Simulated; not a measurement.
# YLu2O4: testing the lowest cell of a search, part 3 of 4

A search for YLu2O4 left this cell lowest. How does it stand further tests, what are its properties?

DFT PBE, scalar-relativistic, plane waves, PAW. Earlier steps stand in the parts before.

**5. Level of theory: r2SCAN**

Contents of input.yaml:

```yaml
crystal:
  lattice:
    - [1.8720378105, 1.0808215338, 8.8180267928]
    - [-1.8720378105, 1.0808215338, 8.8180267928]
    - [0.0, -2.1616430676, 8.8180267928]
  atoms:
    - { symbol: "Y", position: [0.0, 0.0, 0.0] }
    - { symbol: Lu, position: [0.7846330487, 0.7846330487, 0.7846330487] }
    - { symbol: Lu, position: [0.2153669513, 0.2153669513, 0.2153669513] }
    - { symbol: O, position: [0.1220592653, 0.1220592653, 0.1220592653] }
    - { symbol: O, position: [0.7032737794, 0.7032737794, 0.7032737794] }
    - { symbol: O, position: [0.8779407347, 0.8779407347, 0.8779407347] }
    - { symbol: O, position: [0.2967262206, 0.2967262206, 0.2967262206] }
basis:
  ecutwfc: 500
kpoints:
  mp_grid: { grid: [12, 12, 12] }
  band_path:
    path:
      - [[0.0, 0.0, 0.0], [0.5, 0.5, 0.5], [0.8233178, 0.1766822, 0.5]]
      - [[0.5, -0.1766822, 0.1766822], [0.5, 0.0, 0.0], [0.0, 0.0, 0.0], [0.3383411, -0.3383411, 0.0]]
      - [[0.6616589, 0.0, 0.3383411], [0.5, 0.0, 0.5], [0.0, 0.0, 0.0]]
    npoints: 14
hamiltonian:
  xc: r2scan
scf:
  occupations: { method: gaussian, width: 0.1 }
  n_extra_bands: 17
output:
  forces: true
  stress: true
  eigenvalues: true
  populations: true
  dos: { projected: true, de: 0.02, nscf_kmesh: { grid: [15, 15, 15] } }
  bader: true
  write_density: true
  write_potential: true
  elf: true
  volumetric_format: npy
```

Command:

```
$ dft run input.yaml --threads 1 --pin off --max-ram 2560MiB --backend cpu --events-out ev --progress --plain --runs-dir out
```

What it wrote:

```text
Warning: RAYON_NUM_THREADS=4 ignored (pool sized by the plan → 1); use --threads N
basis.fft_grid_basis auto: the FFT boxes are laid along the combinations [[1, -1, 0], [0, 1, 0], [0, -1, 1]] of the cell's own vectors, 3.744, 9.079 and 3.744 Å long. The dense box has 30×72×30 points. Along the cell's own vectors, as sized, it would have 72×72×72, 5.76 times as many. Of the 12 symmetry operations that the crystal satisfies within crystal.symmetry.tolerance (time reversal apart; of a slab, those that keep its plane) the dense box along the cell's own vectors carries 12, and the one as laid loses 8 of those. basis.fft_grid_basis: typed keeps the cell's own vectors: state it where this run's energies or levels are differenced outside the engine with another run's, or held beside a run that keeps those vectors. Those combinations have planes normal to reciprocal vector 3, as the cell's own vectors have. Each planar average written beside output.write_density, output.write_potential has a row for each plane of the box: 30. The volumetric files lie along those combinations, not along the cell's own vectors: a cube or XSF file states them, and fields.json those of NumPy files.
Lu: projections on atomic orbitals take those of the free atom [Kr 4d10] 4f14 5s2 5p6 5d1 6s2, of charge +0.00 (hamiltonian.pseudopotentials.projection_atoms); the dataset's partial waves leave at most 5.1e-5 of an orbital's norm unspanned inside its sphere
scf.n_extra_bands = 17 over 43 filled bands (N_el = 85.0): the run solves 60 bands
Engine: dft, aarch64-unknown-linux-gnu
Pseudopotentials: kind: paw
Pseudopotential: Y, paw, valence charge 11, recommended cutoff 500 eV (meta_gga), Y.paw
Pseudopotential: Lu, paw, valence charge 25, recommended cutoff 500 eV (meta_gga), Lu.paw
Pseudopotential: O, paw, valence charge 6, recommended cutoff 500 eV (meta_gga), O.paw
Functional definition: r2SCAN
  parameter k0 = 0.174
  parameter k1 = 0.065
  parameter a1 = 4.9479
  exchange = r2scan_x(k0 = k0, k1 = k1, a1 = a1)
  correlation = r2scan_c
Crystal: 7 atoms, lattice volume = 107.051 Å³
Basis set: ecut = 500 eV, 2727 PW (Γ), FFT grids on a1−a2, a2, −a2+a3, exchange–correlation on 120×288×120 points (64 copies of the dense FFT grid, shifted against one another)
Bands: 60, of which v1, the nominal top of the filled ones, is band 43 counted from 1 (42 counted from 0)
Symmetry: 12 space group operations
Space group: R-3m (ITA 166), of the structure as read, at distance tolerance 4.7e-5 Å
k-points: 189 of 1728
Non-local potential: Y, projectors of the file, l = 0: 3, l = 1: 2, l = 2: 2, l = 3: 1
Non-local potential: Lu, projectors of the file, l = 0: 3, l = 1: 2, l = 2: 2, l = 3: 3
Non-local potential: O, projectors of the file, l = 0: 2, l = 1: 2, l = 2: 1
PAW form: soft (Blöchl's): semilocal exchange-correlation on the pseudo side does not see the compensation charge
PAW frozen core: Y, regenerated for the run's functional (the file was generated under x = pbe(κ = 0.804, μ = 0.2195149727645171), c = pbe(β = 0.06672455060314922))
PAW frozen core: Lu, regenerated for the run's functional (the file was generated under x = pbe(κ = 0.804, μ = 0.2195149727645171), c = pbe(β = 0.06672455060314922))
PAW frozen core: O, regenerated for the run's functional (the file was generated under x = pbe(κ = 0.804, μ = 0.2195149727645171), c = pbe(β = 0.06672455060314922))
PAW one-centre angular grid: Y, 590 points (default); XC on 160 Gauss nodes
PAW one-centre angular grid: Lu, 974 points (default); XC on 160 Gauss nodes
PAW one-centre angular grid: O, 302 points (default); XC on 160 Gauss nodes
Initial density: superposition of atomic densities (neutral atoms: chi_scale 0, normalization atom), corrected by the library's trained network
Initial wavefunctions: pseudopotential atomic-orbital guess
Functional: x = r2scan, c = r2scan; τ floored in thin density (d = 2e-4 eV/Å³)
SCF iter   1: F=—  HF=-35635.673892 eV  |F-HF|=—  |Δ(HF+E_count)|=         —  Δρ=1.04e-2  dr2=2.84e-1  dr2_τ=2.81e-1  ethr=1.77e-3  ⟨swp⟩=5.8  Hψ=48213  notcnv=0  defer=8
preconditioner: auto → LDOS  [insulator: Δε(μ)=0.157 eV  Ē_g=17.028 eV  σ=0.100 eV  W_gap=0.66  n_scr=36 (ndim 8)  ℏωp=31.9 eV  f_vac=0.050  D(μ)=1.23/eV (n_scr^D=4)  ε∞_Penn≈4.5  β→1.0]
SCF iter   2: F=—  HF=-35636.181441 eV  |F-HF|=—  |Δ(HF+E_count)|=   5.08e-1  Δρ=2.22e-2  dr2=6.73e-1  dr2_τ=4.29e-2  ethr=3.35e-4  ⟨swp⟩=4.0  Hψ=23826  notcnv=0  defer=2078  recentre
SCF iter   3: F=—  HF=-35635.754177 eV  |F-HF|=—  |Δ(HF+E_count)|=   4.27e-1  Δρ=3.69e-3  dr2=3.10e-2  dr2_τ=6.04e-4  ethr=3.35e-4  ⟨swp⟩=3.5  Hψ=26506  notcnv=0  defer=1975
SCF iter   4: F=—  HF=-35635.740050 eV  |F-HF|=—  |Δ(HF+E_count)|=   1.41e-2  Δρ=1.39e-3  dr2=2.00e-3  dr2_τ=2.95e-4  ethr=3.65e-5  ⟨swp⟩=2.0  Hψ=21466  notcnv=0  defer=2032
SCF iter   5: F=—  HF=-35635.739968 eV  |F-HF|=—  |Δ(HF+E_count)|=   8.20e-5  Δρ=6.67e-4  dr2=5.70e-4  dr2_τ=2.66e-5  ethr=2.35e-6  ⟨swp⟩=2.0  Hψ=14625  notcnv=0  defer=2032
SCF iter   6: F=—  HF=-35635.739960 eV  |F-HF|=—  |Δ(HF+E_count)|=   7.55e-6  Δρ=3.42e-4  dr2=1.52e-4  dr2_τ=1.83e-5  ethr=6.70e-7  ⟨swp⟩=2.0  Hψ=14975  notcnv=0  defer=2032
SCF iter   7: F=—  HF=-35635.739955 eV  |F-HF|=—  |Δ(HF+E_count)|=   4.96e-6  Δρ=1.17e-4  dr2=1.50e-5  dr2_τ=7.32e-7  ethr=1.79e-7  ⟨swp⟩=2.0  Hψ=14638  notcnv=0  defer=2032
SCF iter   8: F=—  HF=-35635.739956 eV  |F-HF|=—  |Δ(HF+E_count)|=   6.53e-7  Δρ=4.69e-5  dr2=2.23e-6  dr2_τ=1.80e-7  ethr=1.76e-8  ⟨swp⟩=2.0  Hψ=17165  notcnv=0  defer=2032
SCF iter   9: F=—  HF=-35635.739956 eV  |F-HF|=—  |Δ(HF+E_count)|=   1.64e-7  Δρ=1.58e-5  dr2=2.09e-7  dr2_τ=1.58e-8  ethr=2.62e-9  ⟨swp⟩=2.0  Hψ=16776  notcnv=0  defer=2032
SCF iter  10: F=-35635.739956 eV  HF=-35635.739956 eV  |F-HF|=1.33e-8  |Δ(HF+E_count)|=   4.60e-8  Δρ=5.17e-6  dr2=2.40e-8  dr2_τ=3.48e-9  ethr=1.18e-10  ⟨swp⟩=16.2  Hψ=98901  notcnv=0
SCF 1 converged in 10 iterations: F = -35635.739956 eV  dr2 = 2.40e-8
NSCF: frozen V_eff on 101 k-points
NSCF: frozen V_eff on 344 k-points
```

It took 6.2 min on 1 thread of Arm Neoverse V2, shared host.

Time ran out before the run ended; nothing from it is used below.

**6. Point at V/V0 = 0.94**

Contents of input.yaml:

```yaml
crystal:
  lattice:
    - [1.8338222341, 1.0587577605, 8.6380165525]
    - [-1.8338222341, 1.0587577605, 8.6380165525]
    - [0.0, -2.1175155211, 8.6380165525]
  atoms:
    - { symbol: "Y", position: [0.0, 0.0, 0.0] }
    - { symbol: Lu, position: [0.7846330487, 0.7846330487, 0.7846330487] }
    - { symbol: Lu, position: [0.2153669513, 0.2153669513, 0.2153669513] }
    - { symbol: O, position: [0.1220592653, 0.1220592653, 0.1220592653] }
    - { symbol: O, position: [0.7032737794, 0.7032737794, 0.7032737794] }
    - { symbol: O, position: [0.8779407347, 0.8779407347, 0.8779407347] }
    - { symbol: O, position: [0.2967262206, 0.2967262206, 0.2967262206] }
basis:
  ecutwfc: 420
kpoints:
  mp_grid: { grid: [12, 12, 12] }
hamiltonian:
  xc: pbe
scf:
  occupations: { method: gaussian, width: 0.1 }
output:
  forces: true
  stress: true
  eigenvalues: true
relax:
  adjacent_minimum: "off"
  f_tol: 0.01
  max_steps: 30
  cell: { stress_tol: 0.1, fix: [volume] }
```

Command:

```
$ dft run input.yaml --threads 1 --pin off --max-ram 2560MiB --backend cpu --events-out ev --progress --plain --runs-dir out
```

What it wrote:

```text
Warning: RAYON_NUM_THREADS=4 ignored (pool sized by the plan → 1); use --threads N
basis.fft_grid_basis auto: the FFT boxes are laid along the combinations [[1, 0, -1], [0, 1, -1], [0, 0, 1]] of the cell's own vectors, 3.668, 3.668 and 8.894 Å long. The dense box has 25×25×60 points. Along the cell's own vectors, as sized, it would have 60×60×60, 5.76 times as many. Of the 12 symmetry operations that the crystal satisfies within crystal.symmetry.tolerance (time reversal apart; of a slab, those that keep its plane) the dense box along the cell's own vectors carries 12, and the one as laid loses 8 of those. basis.fft_grid_basis: typed keeps the cell's own vectors: state it where this run's energies or levels are differenced outside the engine with another run's, or held beside a run that keeps those vectors.
[... 10 set-up lines as earlier in the session ...]
Crystal: 7 atoms, lattice volume = 100.628 Å³
Basis set: ecut = 420 eV, 1937 PW (Γ), FFT grids on a1−a3, a2−a3, a3, exchange–correlation on 50×50×120 points (8 copies of the dense FFT grid, shifted against one another)
Bands: 51, of which v1, the nominal top of the filled ones, is band 43 counted from 1 (42 counted from 0)
[... 2 set-up lines as earlier in the session ...]
k-points: 189 of 1728
[... 10 set-up lines as earlier in the session ...]
SCF iter   1: F=—  HF=-35595.892162 eV  |F-HF|=—  |Δ(HF+E_count)|=         —  Δρ=6.27e-3  dr2=2.75e-1  ethr=1.77e-3  ⟨swp⟩=8.0  Hψ=43307  notcnv=0
preconditioner: auto → LDOS  [metal: Δε(μ)=0.048 eV  Ē_g=14.416 eV  σ=0.100 eV  W_gap=0.27  n_scr=36 (ndim 8)  ℏωp=32.9 eV  f_vac=0.042  D(μ)=1.18/eV (n_scr^D=4)  β→1.0]
SCF iter   2: F=—  HF=-35595.928467 eV  |F-HF|=—  |Δ(HF+E_count)|=   3.63e-2  Δρ=1.31e-2  dr2=5.97e-1  ethr=3.23e-4  ⟨swp⟩=4.9  Hψ=27345  notcnv=0  defer=397
SCF iter   3: F=—  HF=-35595.817486 eV  |F-HF|=—  |Δ(HF+E_count)|=   1.11e-1  Δρ=3.56e-3  dr2=2.61e-2  ethr=3.23e-4  ⟨swp⟩=4.6  Hψ=18138  notcnv=0  defer=390
SCF iter   4: F=—  HF=-35595.813847 eV  |F-HF|=—  |Δ(HF+E_count)|=   3.64e-3  Δρ=1.56e-3  dr2=3.54e-3  ethr=3.07e-5  ⟨swp⟩=2.7  Hψ=19520  notcnv=0  defer=365
SCF iter   5: F=—  HF=-35595.812369 eV  |F-HF|=—  |Δ(HF+E_count)|=   1.48e-3  Δρ=8.72e-4  dr2=9.99e-4  ethr=4.17e-6  ⟨swp⟩=3.1  Hψ=20772  notcnv=0  defer=365
SCF iter   6: F=—  HF=-35595.811942 eV  |F-HF|=—  |Δ(HF+E_count)|=   4.27e-4  Δρ=3.17e-4  dr2=1.13e-4  ethr=1.18e-6  ⟨swp⟩=3.3  Hψ=22506  notcnv=0  defer=365
SCF iter   7: F=—  HF=-35595.811946 eV  |F-HF|=—  |Δ(HF+E_count)|=   4.16e-6  Δρ=1.73e-4  dr2=6.09e-5  ethr=1.33e-7  ⟨swp⟩=3.1  Hψ=22616  notcnv=0  defer=361
SCF iter   8: F=—  HF=-35595.812079 eV  |F-HF|=—  |Δ(HF+E_count)|=   1.32e-4  Δρ=6.58e-5  dr2=1.35e-5  ethr=7.17e-8  ⟨swp⟩=2.0  Hψ=14925  notcnv=0  defer=361
SCF iter   9: F=—  HF=-35595.812077 eV  |F-HF|=—  |Δ(HF+E_count)|=   1.75e-6  Δρ=3.35e-5  dr2=1.10e-6  ethr=1.59e-8  ⟨swp⟩=2.3  Hψ=17745  notcnv=0  defer=361
SCF iter  10: F=-35595.812077 eV  HF=-35595.812077 eV  |F-HF|=1.69e-8  |Δ(HF+E_count)|=   5.94e-8  Δρ=7.79e-6  dr2=6.46e-8  ethr=1.18e-10  ⟨swp⟩=16.4  Hψ=71605  notcnv=0
SCF 1 converged in 10 iterations: F = -35595.812077 eV  dr2 = 6.46e-8
relax step   1: F+E_penalty+E_count = -35595.81207682 eV  Δ(F+E_penalty+E_count) = +0.000e0 eV  max|allowed force component| = 2.797e-1 eV/Å  Δτ_max = 0.0000 Å  P = +9.384 GPa  Ω = 100.628 Å³  fix = [volume]  reactions: volume +9.384 GPa  (10 SCF iters, dr2 threshold 1.00e-7 eV, accepted)
Basis set: ecut = 420 eV, 1967 PW (Γ), FFT grids on a1−a3, a2−a3, a3, exchange–correlation on 50×50×120 points (8 copies of the dense FFT grid, shifted against one another)
[... 2 set-up lines as earlier in the session ...]
iter 1 solved again at ethr=6.06e-5 eV; its pass at ethr=3.10e-3 eV (dr2=5.15e-2 eV) is discarded
SCF iter   1: F=—  HF=-35595.845521 eV  |F-HF|=—  |Δ(HF+E_count)|=         —  Δρ=5.84e-3  dr2=4.97e-2  ethr=6.06e-5  ⟨swp⟩=2.5  Hψ=64214  notcnv=0
preconditioner: auto → LDOS  [metal: Δε(μ)=0.008 eV  Ē_g=14.326 eV  σ=0.100 eV  W_gap=0.04  n_scr=36 (ndim 8)  ℏωp=32.9 eV  f_vac=0.054  D(μ)=1.30/eV (n_scr^D=4)  β→1.0]
SCF iter   2: F=—  HF=-35595.855946 eV  |F-HF|=—  |Δ(HF+E_count)|=   1.04e-2  Δρ=8.07e-3  dr2=8.90e-2  ethr=5.84e-5  ⟨swp⟩=5.5  Hψ=29763  notcnv=0  defer=15
SCF iter   3: F=—  HF=-35595.836232 eV  |F-HF|=—  |Δ(HF+E_count)|=   1.97e-2  Δρ=2.45e-3  dr2=6.36e-3  ethr=5.84e-5  ⟨swp⟩=3.2  Hψ=20633  notcnv=0  defer=315
SCF iter   4: F=—  HF=-35595.834944 eV  |F-HF|=—  |Δ(HF+E_count)|=   1.29e-3  Δρ=1.05e-3  dr2=9.92e-4  ethr=7.48e-6  ⟨swp⟩=3.0  Hψ=25854  notcnv=0  defer=378
SCF iter   5: F=—  HF=-35595.834622 eV  |F-HF|=—  |Δ(HF+E_count)|=   3.22e-4  Δρ=2.84e-4  dr2=8.00e-5  ethr=1.17e-6  ⟨swp⟩=3.1  Hψ=20158  notcnv=0  defer=378
SCF iter   6: F=—  HF=-35595.834672 eV  |F-HF|=—  |Δ(HF+E_count)|=   5.02e-5  Δρ=1.13e-4  dr2=1.20e-5  ethr=9.41e-8  ⟨swp⟩=3.4  Hψ=24592  notcnv=0  defer=380
SCF iter   7: F=—  HF=-35595.834673 eV  |F-HF|=—  |Δ(HF+E_count)|=   1.35e-6  Δρ=4.65e-5  dr2=2.51e-6  ethr=1.41e-8  ⟨swp⟩=2.1  Hψ=15310  notcnv=0  defer=380
SCF iter   8: F=—  HF=-35595.834673 eV  |F-HF|=—  |Δ(HF+E_count)|=   2.34e-7  Δρ=1.83e-5  dr2=3.40e-7  ethr=8.24e-10  ⟨swp⟩=17.7  Hψ=76356  notcnv=0
```

It took 3 min on 1 thread of Arm Neoverse V2, shared host.

Time ran out before the run ended; nothing from it is used below.

[end of part 3 of 4]
